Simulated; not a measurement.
# In2AsN (ordered alloy on zincblende lattice): maximally localised Wannier functions, part 2 of 4

Aim: build maximally localised Wannier functions for In2AsN (ordered alloy on zincblende lattice) from several sets of trial orbitals, and check spreads and centres, and how well the models interpolate the bands. The runs, in order: PBE, anion s p, 6×6×6; PBE, anion s p, 4×4×4; PBE, anion s p, 8×8×8; PBE, anion p, 6×6×6; PBE, all s p, disentangled, 6×6×6; PBE, cation s and anion p, disentangled, 6×6×6; r2SCAN, anion s p, 6×6×6; r2SCAN, all s p, disentangled, 6×6×6; r2SCAN, anion p, 6×6×6 (level, trial orbitals, Wannier mesh).

Plane waves, PAW; no spin-orbit coupling unless a run is so named. The steps go on from the part before.

## 5. PBE, anion p, 6×6×6

File input.yaml:

```yaml
crystal:
  lattice:
    - [1.9431758208, 1.1218930832, 6.5757277248]
    - [-1.9431758208, 1.1218930832, 6.5757277248]
    - [0.0, -2.2437861664, 6.5757277248]
  atoms:
    - { symbol: "N", position: [-0.0003878377, -0.0003878377, -0.0003878377] }
    - { symbol: As, position: [0.5035106639, 0.5035106639, 0.5035106639] }
    - { symbol: In, position: [0.637602153, 0.637602153, 0.637602153] }
    - { symbol: In, position: [0.1092750209, 0.1092750209, 0.1092750209] }
kpoints:
  mp_grid: { grid: [6, 6, 6] }
  band_path:
    path:
      - [[0.0, 0.0, 0.0], [-0.5, -0.5, -0.5], [-0.5, -0.1860721309109, -0.8139278690891]]
      - [[-0.1860721309109, 0.1860721309109, -0.5], [8.453036371176e-18, 1.144715257533e-16, -0.5], [0.0, 0.0, 0.0], [-1.367868295431e-16, 0.3430360654554, -0.3430360654554]]
      - [[-0.3430360654554, 2.378705513522e-16, -0.6569639345446], [-0.5, 8.164951417235e-17, -0.5], [0.0, 0.0, 0.0]]
    npoints: 10
hamiltonian:
  xc: pbe
scf:
  occupations: { method: fermi_dirac, width: 0.02 }
  n_extra_bands: 6
output:
  forces: false
  stress: false
  eigenvalues: true
  wannier:
    kmesh: [6, 6, 6]
    projections: [{ species: "N", l: p, shell: 2 }, { species: As, l: p, shell: 4 }]
    minimise: true
    write_hr: true
    conv_tol: 1.0e-08
    max_iter: 3000
```

The run is started by

```sh
$ dft run input.yaml --threads 4 --pin off --max-ram 3686MiB --backend cpu --events-out ev --progress --plain --runs-dir out
```

The program printed:

```text
Warning: RAYON_NUM_THREADS=4 ignored (pool sized by the plan → 4); use --threads N
basis.fft_grid_basis auto: the FFT boxes are laid along the combinations [[1, 0, -1], [0, 1, -1], [0, 0, 1]] of the cell's own vectors, 3.886, 3.886 and 6.948 Å long. The dense box has 27×27×48 points. Along the cell's own vectors, as sized, it would have 48×48×48, 3.16 times as many. Of the 6 symmetry operations that the crystal satisfies within crystal.symmetry.tolerance (time reversal apart; of a slab, those that keep its plane) the dense box along the cell's own vectors carries 6, and the one as laid loses 4 of those. basis.fft_grid_basis: typed keeps the cell's own vectors: state it where this run's energies or levels are differenced outside the engine with another run's, or held beside a run that keeps those vectors.
scf.n_extra_bands = 6 over 23 filled bands (N_el = 46.0): the run solves 29 bands
Engine: dft, aarch64-unknown-linux-gnu
Pseudopotentials: kind: paw
Pseudopotential: N, paw, valence charge 5, recommended cutoff 420 eV (normal), N.paw
Pseudopotential: As, paw, valence charge 15, recommended cutoff 420 eV (normal), As.paw
Pseudopotential: In, paw, valence charge 13, recommended cutoff 420 eV (normal), In.paw
Functional definition: PBE
  parameter kappa = 0.804
  parameter beta = 0.06672455060314922
  exchange = pbe_x(kappa = kappa, mu = beta*pi^2/3)
  correlation = pbe_c(beta = beta)
Crystal: 4 atoms, lattice volume = 86.012 Å³
Basis set: ecut = 420 eV, 1725 PW (Γ), FFT grids on a1−a3, a2−a3, a3
Bands: 29, of which v1, the nominal top of the filled ones, is band 23 counted from 1 (22 counted from 0)
Symmetry: 6 space group operations
Space group: R3m (ITA 160), of the structure as read, at distance tolerance 4.4e-5 Å
k-points: 32 of 216 (time reversal used)
Non-local potential: N, projectors of the file, l = 0: 2, l = 1: 2, l = 2: 1
Non-local potential: As, projectors of the file, l = 0: 2, l = 1: 2, l = 2: 3, l = 3: 1
Non-local potential: In, projectors of the file, l = 0: 2, l = 1: 2, l = 2: 2, l = 3: 2
PAW form: soft (Blöchl's): semilocal exchange-correlation on the pseudo side does not see the compensation charge
PAW one-centre angular grid: N, 110 points (default); XC on 64 Gauss nodes
PAW one-centre angular grid: As, 590 points (default); XC on 64 Gauss nodes
PAW one-centre angular grid: In, 590 points (default); XC on 64 Gauss nodes
Initial density: superposition of atomic densities (neutral atoms: chi_scale 0, normalization atom), corrected by the library's trained network
Initial wavefunctions: pseudopotential atomic-orbital guess
Functional: x = pbe(κ = 0.804, μ = 0.2195149727645171), c = pbe(β = 0.06672455060314922)
SCF iter   1: F=—  HF=-16435.132310 eV  |F-HF|=—  |Δ(HF+E_count)|=         —  Δρ=3.44e-3  dr2=2.16e-2  ethr=1.77e-3  ⟨swp⟩=6.2  Hψ=4420  notcnv=0
preconditioner: auto → LDOS  [insulator: Δε(μ)=0.081 eV  Ē_g=14.554 eV  σ=0.020 eV  W_gap=0.69  n_scr=28 (ndim 8)  ℏωp=24.0 eV  f_vac=0.039  D(μ)=0.80/eV (n_scr^D=2)  ε∞_Penn≈3.7  β→1.0]
SCF iter   2: F=—  HF=-16435.130544 eV  |F-HF|=—  |Δ(HF+E_count)|=   1.77e-3  Δρ=2.38e-3  dr2=8.63e-3  ethr=4.69e-5  ⟨swp⟩=2.9  Hψ=1534  notcnv=0  defer=45
SCF iter   3: F=—  HF=-16435.128941 eV  |F-HF|=—  |Δ(HF+E_count)|=   1.60e-3  Δρ=4.23e-4  dr2=3.46e-4  ethr=1.88e-5  ⟨swp⟩=2.6  Hψ=1421  notcnv=0  defer=45
SCF iter   4: F=—  HF=-16435.128872 eV  |F-HF|=—  |Δ(HF+E_count)|=   6.84e-5  Δρ=9.54e-5  dr2=1.54e-5  ethr=7.52e-7  ⟨swp⟩=2.0  Hψ=1440  notcnv=0  defer=45
SCF iter   5: F=—  HF=-16435.128869 eV  |F-HF|=—  |Δ(HF+E_count)|=   3.50e-6  Δρ=2.45e-5  dr2=4.91e-7  ethr=3.34e-8  ⟨swp⟩=2.0  Hψ=1422  notcnv=0  defer=45
SCF iter   6: F=-16435.128869 eV  HF=-16435.128869 eV  |F-HF|=1.62e-9  |Δ(HF+E_count)|=   2.66e-7  Δρ=7.99e-6  dr2=6.05e-8  ethr=2.17e-10  ⟨swp⟩=7.2  Hψ=3512  notcnv=0
SCF 1 converged in 6 iterations: F = -16435.128869 eV  dr2 = 6.05e-8
NSCF: frozen V_eff on 73 k-points
NSCF: frozen V_eff on 34 k-points
the Wannier pass solved 34 of the 216 points of its mesh, and has the states at the others by symmetry: states obtained by the crystal's operations at points that were solved too leave a residual of 2.59e-13 eV (read by the count's bands and the next), within 5.56e-6 eV
NSCF: frozen V_eff on 34 k-points
the Wannier pass solved 34 of the 216 points of its mesh, and has the states at the others by symmetry: states obtained by the crystal's operations at points that were solved too leave a residual of 2.38e-13 eV (read by the count's bands and the next), within 5.56e-6 eV
SCF converged after 6 iterations
Free energy (F): -16435.128869 eV
Harris-Foulkes:  -16435.128869 eV  (|F-HF|=1.62e-9)
Internal energy: -16435.126816 eV  (E = F + TS)
E sigma→0 (E₀):  -16435.127842 eV
Entropy (-TS):   -0.002053 eV (-0.513 meV/atom)
Fermi energy:    9.020371 eV
--- Per-component energies (eV) ---
  E_band       = -314.066565
  E_kinetic    = 717.339309
  E_local      = -4533.386154  (includes V_loc(G=0)·N_el)
  E_nonlocal   = 111.183499
  E_hartree    = 2070.218586
  E_xc         = -568.691315
  E_vxc        = -352.814225  (∫ρ·V_xc dr)
  E_paw        = -10274.196239  (= ΣΔE_a)
  E_vpaw       = -396.832636  (= ΣTr[D̂ρ^β])
  E_aug_tail   = 0.000149  (compensation charges beyond the density's cutoff)
  E_ewald      = -3957.594653
  E_smearing   = -0.002053  (= −TS)
  E_closure    = 0.000000  (closes the sum)
  Σ components = -16435.128869   (vs F -16435.128869, Δ=0.00e0)
--- Band table (eV; the first three rows and the last of 32) ---
  k-point 0: bands = ["-26.0024", "-25.9947", "-25.9947", "-25.9671", "-25.9671", "-6.4092", "-5.6482", "-5.6482", "-5.6207", "-5.5525", "-5.5525", "-5.4300", "-5.4300", "-5.2562", "-5.2562", "-4.6374", "-2.4628", "2.6153", "7.0155", "7.0155", "7.0397", "7.9535", "9.4274", "9.4274", "11.7333", "14.3135", "14.4501", "14.4501", "15.0180"]
  k-point 1: bands = ["-26.0022", "-25.9948", "-25.9947", "-25.9671", "-25.9666", "-6.4319", "-5.7133", "-5.6308", "-5.5711", "-5.5403", "-5.5361", "-5.4576", "-5.4107", "-5.2793", "-5.2583", "-4.4017", "-2.2162", "2.8662", "5.4709", "6.7780", "7.1490", "7.6906", "8.9168", "9.0124", "12.6986", "13.4765", "13.8528", "14.8448", "15.1374"]
  k-point 2: bands = ["-26.0017", "-25.9950", "-25.9947", "-25.9670", "-25.9657", "-6.4870", "-5.7302", "-5.6106", "-5.6071", "-5.5692", "-5.4908", "-5.4139", "-5.3728", "-5.3128", "-5.2574", "-3.8841", "-1.6141", "3.2015", "4.3333", "5.2525", "6.3499", "6.8628", "8.1395", "10.2302", "12.1587", "12.4348", "13.5034", "15.1110", "15.4032"]
  k-point 31: bands = ["-26.0024", "-25.9947", "-25.9947", "-25.9671", "-25.9671", "-6.4098", "-5.6410", "-5.6410", "-5.6265", "-5.5449", "-5.5449", "-5.4425", "-5.4425", "-5.2593", "-5.2593", "-4.4440", "-2.9006", "4.2100", "4.8635", "7.0586", "7.0586", "9.0802", "9.3082", "9.3082", "11.4471", "12.7698", "14.6293", "14.6293", "15.6336"]
Wannier search: line search 1 of at most 3000: gauge-dependent spread (as the search counts it) 0.5417072 Å², largest recent change 1.5e-1 Å² and fall left 1.1e-4 Å² against conv_tol 1.0e-8 Å², 0 stops escaped
```

Wall time 8.1 s (4 threads of Arm Neoverse V1, shared host); peak memory 0.44 GiB.

wannier.win names the bands that the functions span: combinations of 18-24 (counted from 1; 23 are filled by count, though the bands overlap). Combinations are drawn from entangled bands, so such a model needn't follow any one band.

The head of wannier.spreads.toml:

```toml
omega_i_ang2 = 16.091629858625197
omega_d_ang2 = 0.016563159597842433
omega_od_ang2 = 0.5213704919075371
omega_total_ang2 = 16.629563510130577
least_projectability = 0.6451362117426571
b_vectors_match_mmn = true
n_iter = 30
converged = true
rejected_fitted_steps = 0
```

The functions (centres in Å, on-site energies from the highest level of the last filled band):

```tsv
n	x	y	z	spread (Å²)	on-site (eV)	nearest atoms	distance (Å)
1	0.018	0.011	0.229	2.321	-3.916	N1	0.24
2	-0.087	0.129	-0.053	2.095	-4.101	N1	0.16
3	0.067	-0.141	-0.053	2.095	-4.101	N1	0.16
4	-0.043	0.025	10.214	3.553	-3.888	As2	0.29
5	0.143	0.189	9.644	3.283	-3.104	As2	0.37
6	-0.092	-0.219	9.644	3.283	-3.104	As2	0.37
```

The largest hoppings ⟨m, 0|H|n, R⟩, one of each Hermitian pair (signs follow the phases of the functions):

```tsv
m	n	R	distance (Å)	t (eV)
5	5	1 -1 0	3.89	0.869
6	6	0 1 -1	3.89	0.868
5	6	1 0 -1	3.42	0.705
4	2	1 0 1	3.60	0.619
4	3	1 1 0	3.56	0.594
2	2	1 -1 0	3.89	0.549
3	3	1 0 -1	3.89	0.547
5	1	1 0 0	3.50	-0.543
4	1	0 1 0	4.05	0.509
6	1	0 0 1	3.48	0.489
4	1	0 1 1	3.85	0.481
2	3	0 1 -1	3.57	-0.465
4	1	1 0 0	4.11	0.462
6	6	1 0 -1	3.89	0.444
```

Interpolated bands at the corners of the path, eV from the highest level of the last filled band:

```tsv
point	e1	e2	e3	e4	e5	e6
Γ	-6.81	-2.41	-2.41	-1.47	0.00	0.00
T	-5.21	-4.56	-2.37	-2.37	-0.12	-0.12
H_2	-6.36	-6.07	-4.41	-3.77	-3.04	-2.51
H_0	-6.35	-6.06	-4.42	-3.77	-3.05	-2.51
L	-6.36	-5.83	-3.76	-3.71	-3.27	-1.61
Γ	-6.81	-2.41	-2.41	-1.47	0.00	0.00
S_0	-6.32	-6.07	-4.48	-3.74	-3.11	-2.53
S_2	-6.32	-6.07	-4.48	-3.75	-3.11	-2.53
F	-6.70	-6.34	-3.43	-3.38	-2.00	-1.33
Γ	-6.81	-2.41	-2.41	-1.47	0.00	0.00
```

Along the path each interpolated band stays within 0.08, 0.55, 0.06, 0.51, 0.36, 0.07 eV of the nearest computed level, from the lowest band up.

## 6. PBE, all s p, disentangled, 6×6×6

Changes to input.yaml since step 5:

```diff
@@ -22,3 +22,3 @@
   occupations: { method: fermi_dirac, width: 0.02 }
-  n_extra_bands: 6
+  n_extra_bands: 16
 output:
@@ -29,3 +29,9 @@
     kmesh: [6, 6, 6]
-    projections: [{ species: "N", l: p, shell: 2 }, { species: As, l: p, shell: 4 }]
+    projections:
+      - { species: "N", l: s, shell: 2 }
+      - { species: "N", l: p, shell: 2 }
+      - { species: As, l: s, shell: 4 }
+      - { species: As, l: p, shell: 4 }
+      - { species: In, l: s, shell: 5 }
+      - { species: In, l: p, shell: 5 }
     minimise: true
@@ -34 +40,2 @@
     max_iter: 3000
+    disentanglement: { window: [-16.57, 25.43], frozen_window: [1.43, 10.93] }
```

The run is started by

```sh
$ dft run input.yaml --threads 4 --pin off --max-ram 3686MiB --backend cpu --events-out ev --progress --plain --runs-dir out
```

The program printed:

```text
Warning: RAYON_NUM_THREADS=4 ignored (pool sized by the plan → 4); use --threads N
basis.fft_grid_basis auto: the FFT boxes are laid along the combinations [[1, 0, -1], [0, 1, -1], [0, 0, 1]] of the cell's own vectors, 3.886, 3.886 and 6.948 Å long. The dense box has 27×27×48 points. Along the cell's own vectors, as sized, it would have 48×48×48, 3.16 times as many. Of the 6 symmetry operations that the crystal satisfies within crystal.symmetry.tolerance (time reversal apart; of a slab, those that keep its plane) the dense box along the cell's own vectors carries 6, and the one as laid loses 4 of those. basis.fft_grid_basis: typed keeps the cell's own vectors: state it where this run's energies or levels are differenced outside the engine with another run's, or held beside a run that keeps those vectors.
scf.n_extra_bands = 16 over 23 filled bands (N_el = 46.0): the run solves 39 bands
[... 10 set-up lines as earlier in the session ...]
Crystal: 4 atoms, lattice volume = 86.012 Å³
Basis set: ecut = 420 eV, 1725 PW (Γ), FFT grids on a1−a3, a2−a3, a3
Bands: 39, of which v1, the nominal top of the filled ones, is band 23 counted from 1 (22 counted from 0)
[... 2 set-up lines as earlier in the session ...]
k-points: 32 of 216 (time reversal used)
[... 10 set-up lines as earlier in the session ...]
SCF iter   1: F=—  HF=-16435.132438 eV  |F-HF|=—  |Δ(HF+E_count)|=         —  Δρ=3.46e-3  dr2=2.17e-2  ethr=1.77e-3  ⟨swp⟩=6.0  Hψ=5834  notcnv=0  defer=158
preconditioner: auto → LDOS  [insulator: Δε(μ)=0.081 eV  Ē_g=19.100 eV  σ=0.020 eV  W_gap=0.69  n_scr=28 (ndim 8)  ℏωp=24.0 eV  f_vac=0.039  D(μ)=0.80/eV (n_scr^D=2)  ε∞_Penn≈2.6  β→1.0]
SCF iter   2: F=—  HF=-16435.130618 eV  |F-HF|=—  |Δ(HF+E_count)|=   1.82e-3  Δρ=2.42e-3  dr2=8.82e-3  ethr=4.71e-5  ⟨swp⟩=2.4  Hψ=1941  notcnv=0  defer=284
SCF iter   3: F=—  HF=-16435.128940 eV  |F-HF|=—  |Δ(HF+E_count)|=   1.68e-3  Δρ=4.23e-4  dr2=3.49e-4  ethr=1.92e-5  ⟨swp⟩=3.0  Hψ=1766  notcnv=0  defer=284
SCF iter   4: F=—  HF=-16435.128870 eV  |F-HF|=—  |Δ(HF+E_count)|=   6.96e-5  Δρ=9.69e-5  dr2=1.68e-5  ethr=7.59e-7  ⟨swp⟩=2.0  Hψ=1508  notcnv=0  defer=284
SCF iter   5: F=—  HF=-16435.128869 eV  |F-HF|=—  |Δ(HF+E_count)|=   1.51e-6  Δρ=2.49e-5  dr2=5.00e-7  ethr=3.64e-8  ⟨swp⟩=2.1  Hψ=1512  notcnv=0  defer=284
SCF iter   6: F=-16435.128869 eV  HF=-16435.128869 eV  |F-HF|=3.27e-11  |Δ(HF+E_count)|=   2.86e-7  Δρ=8.16e-6  dr2=6.74e-8  ethr=2.17e-10  ⟨swp⟩=10.8  Hψ=6480  notcnv=0
SCF 1 converged in 6 iterations: F = -16435.128869 eV  dr2 = 6.74e-8
NSCF: frozen V_eff on 73 k-points
NSCF: frozen V_eff on 34 k-points
the Wannier pass solved 34 of the 216 points of its mesh, and has the states at the others by symmetry: states obtained by the crystal's operations at points that were solved too leave a residual of 2.77e-13 eV (read by the count's bands and the next), within 5.56e-6 eV
NSCF: frozen V_eff on 34 k-points
the Wannier pass solved 34 of the 216 points of its mesh, and has the states at the others by symmetry: states obtained by the crystal's operations at points that were solved too leave a residual of 3.91e-13 eV (read by the count's bands and the next), within 5.56e-6 eV
SCF converged after 6 iterations
Free energy (F): -16435.128869 eV
Harris-Foulkes:  -16435.128869 eV  (|F-HF|=3.27e-11)
Internal energy: -16435.126816 eV  (E = F + TS)
E sigma→0 (E₀):  -16435.127842 eV
Entropy (-TS):   -0.002053 eV (-0.513 meV/atom)
Fermi energy:    9.020377 eV
--- Per-component energies (eV) ---
  E_band       = -314.065781
  E_kinetic    = 717.339313
  E_local      = -4533.385360  (includes V_loc(G=0)·N_el)
  E_nonlocal   = 111.183393
  E_hartree    = 2070.217919
  E_xc         = -568.691321
  E_vxc        = -352.814239  (∫ρ·V_xc dr)
  E_paw        = -10274.196256  (= ΣΔE_a)
  E_vpaw       = -396.832476  (= ΣTr[D̂ρ^β])
  E_aug_tail   = 0.000149  (compensation charges beyond the density's cutoff)
  E_ewald      = -3957.594653
  E_smearing   = -0.002053  (= −TS)
  E_closure    = 0.000000  (closes the sum)
  Σ components = -16435.128869   (vs F -16435.128869, Δ=0.00e0)
--- Band table (eV; the first three rows and the last of 32) ---
  k-point 0: bands = ["-26.0024", "-25.9947", "-25.9947", "-25.9671", "-25.9671", "-6.4092", "-5.6482", "-5.6482", "-5.6207", "-5.5525", "-5.5525", "-5.4300", "-5.4300", "-5.2562", "-5.2562", "-4.6374", "-2.4627", "2.6153", "7.0155", "7.0155", "7.0397", "7.9535", "9.4274", "9.4274", "11.7333", "14.3135", "14.4501", "14.4501", "15.0180", "15.2031", "15.2031", "18.2331", "18.5030", "20.1583", "20.1583", "20.9766", "20.9766", "21.1926", "22.1398"]
  k-point 1: bands = ["-26.0022", "-25.9948", "-25.9947", "-25.9671", "-25.9666", "-6.4319", "-5.7133", "-5.6307", "-5.5711", "-5.5403", "-5.5361", "-5.4576", "-5.4107", "-5.2793", "-5.2583", "-4.4017", "-2.2162", "2.8662", "5.4709", "6.7780", "7.1490", "7.6906", "8.9168", "9.0125", "12.6986", "13.4765", "13.8528", "14.8448", "15.1374", "15.5861", "15.9078", "17.9109", "19.0459", "19.7072", "19.7928", "20.9735", "21.2834", "21.2992", "22.4558"]
  k-point 2: bands = ["-26.0017", "-25.9950", "-25.9946", "-25.9670", "-25.9656", "-6.4870", "-5.7302", "-5.6106", "-5.6071", "-5.5692", "-5.4908", "-5.4139", "-5.3728", "-5.3128", "-5.2574", "-3.8841", "-1.6141", "3.2015", "4.3333", "5.2525", "6.3499", "6.8628", "8.1395", "10.2302", "12.1587", "12.4348", "13.5034", "15.1110", "15.4032", "15.9687", "17.2770", "17.4229", "18.7746", "20.2246", "20.4801", "21.3262", "22.7768", "23.9001", "24.6691"]
  k-point 31: bands = ["-26.0024", "-25.9947", "-25.9947", "-25.9671", "-25.9671", "-6.4098", "-5.6410", "-5.6410", "-5.6264", "-5.5449", "-5.5449", "-5.4425", "-5.4425", "-5.2593", "-5.2593", "-4.4440", "-2.9006", "4.2100", "4.8635", "7.0586", "7.0586", "9.0802", "9.3082", "9.3082", "11.4471", "12.7698", "14.6293", "14.6293", "15.6336", "15.6336", "16.1638", "18.2728", "18.7503", "18.7503", "19.3880", "19.9170", "19.9170", "20.8847", "24.0384"]
Wannier search: line search 1 of at most 3000: gauge-dependent spread (as the search counts it) 9.4922760 Å², largest recent change 1.2e1 Å² and fall left 1.2e-1 Å² against conv_tol 1.0e-8 Å², 0 stops escaped
```

Wall time 42 s (4 threads of Arm Neoverse V1, shared host); peak memory 0.62 GiB.

The windows are typed on the program's own energy scale, on which the last band filled by count tops at 9.43 eV (the bands overlap, so it is not filled everywhere).

The head of wannier.spreads.toml:

```toml
omega_i_ang2 = 19.88279832616888
omega_d_ang2 = 0.02755718317708845
omega_od_ang2 = 2.767666276625575
omega_total_ang2 = 22.678021785971545
least_projectability = 3.513826807901302e-5
b_vectors_match_mmn = true
n_iter = 41
converged = true
rejected_fitted_steps = 0
dis_converged = true
dis_n_iter = 3823
dis_n_moved = 0
dis_level_miss = 0.002855585701279856
```

The functions (centres in Å, on-site energies from the highest level of the last filled band):

```tsv
n	x	y	z	spread (Å²)	on-site (eV)	nearest atoms	distance (Å)
1	0.000	0.000	-0.359	0.775	-4.774	N1	0.35
2	-0.300	-0.173	0.132	0.742	-4.702	N1	0.37
3	0.300	-0.173	0.132	0.742	-4.702	N1	0.37
4	0.000	0.346	0.132	0.742	-4.702	N1	0.37
5	-0.550	0.318	9.822	1.781	-3.497	As2	0.64
6	0.000	0.000	10.732	1.852	-3.739	As2	0.80
7	0.550	0.318	9.822	1.781	-3.497	As2	0.64
8	0.000	-0.635	9.822	1.781	-3.497	As2	0.64
9	-0.775	0.448	12.506	1.689	0.819	In3	0.90
10	0.803	0.464	1.879	2.075	0.646	In4	0.97
11	0.000	0.000	12.770	0.720	-12.876	In3	0.19
12	0.775	0.448	12.506	1.689	0.819	In3	0.90
13	0.000	-0.895	12.506	1.689	0.819	In3	0.90
14	0.000	0.000	2.159	0.472	-14.162	In4	0.00
15	-0.803	0.464	1.879	2.075	0.646	In4	0.97
16	0.000	-0.928	1.879	2.075	0.646	In4	0.97
```

The largest hoppings ⟨m, 0|H|n, R⟩, one of each Hermitian pair (signs follow the phases of the functions):

```tsv
m	n	R	distance (Å)	t (eV)
6	11	0 0 0	2.04	-3.051
3	4	0 0 0	0.60	-3.017
2	3	0 0 0	0.60	-3.017
2	4	0 0 0	0.60	-3.017
1	3	0 0 0	0.60	-2.668
1	4	0 0 0	0.60	-2.668
1	2	0 0 0	0.60	-2.668
5	7	0 0 0	1.10	-2.432
```

Interpolated bands at the corners of the path, eV from the highest level of the last filled band (the lowest 8 left out):

```tsv
point	e9	e10	e11	e12	e13	e14	e15	e16
Γ	-1.47	0.00	0.00	3.84	3.88	3.88	4.77	4.77
T	-0.35	-0.12	-0.12	2.42	3.96	3.96	4.81	4.81
H_2	-3.05	-2.51	1.76	2.56	2.65	4.22	5.01	5.41
H_0	-3.05	-2.51	1.76	2.56	2.65	4.22	5.01	5.41
L	-3.27	-1.61	1.34	2.52	3.07	4.68	4.73	5.94
Γ	-1.47	0.00	0.00	3.84	3.88	3.88	4.77	4.77
S_0	-3.11	-2.53	1.82	2.50	2.85	4.06	5.00	5.48
S_2	-3.11	-2.53	1.82	2.50	2.85	4.06	5.00	5.48
F	-2.00	-1.33	0.15	1.18	3.22	4.09	4.31	5.98
Γ	-1.47	0.00	0.00	3.84	3.88	3.88	4.77	4.77
```

Along the path each interpolated band stays within 0.35, 0.27, 0.46, 0.44, 0.01, 0.01, 0.02, 0.01, 0.05, 0.04, 0.08, 1.08 and so on, 1.03 at most for the rest, eV of the nearest computed level, from the lowest band up; bands outside the frozen window needn't match, and between the mesh's points a coarse mesh lets the others stray too.

Misses of an eV or more mean that the model does not follow those bands.

The least projectability is 0.00: some state is hardly reached by the trial orbitals.

[end of part 2 of 4]
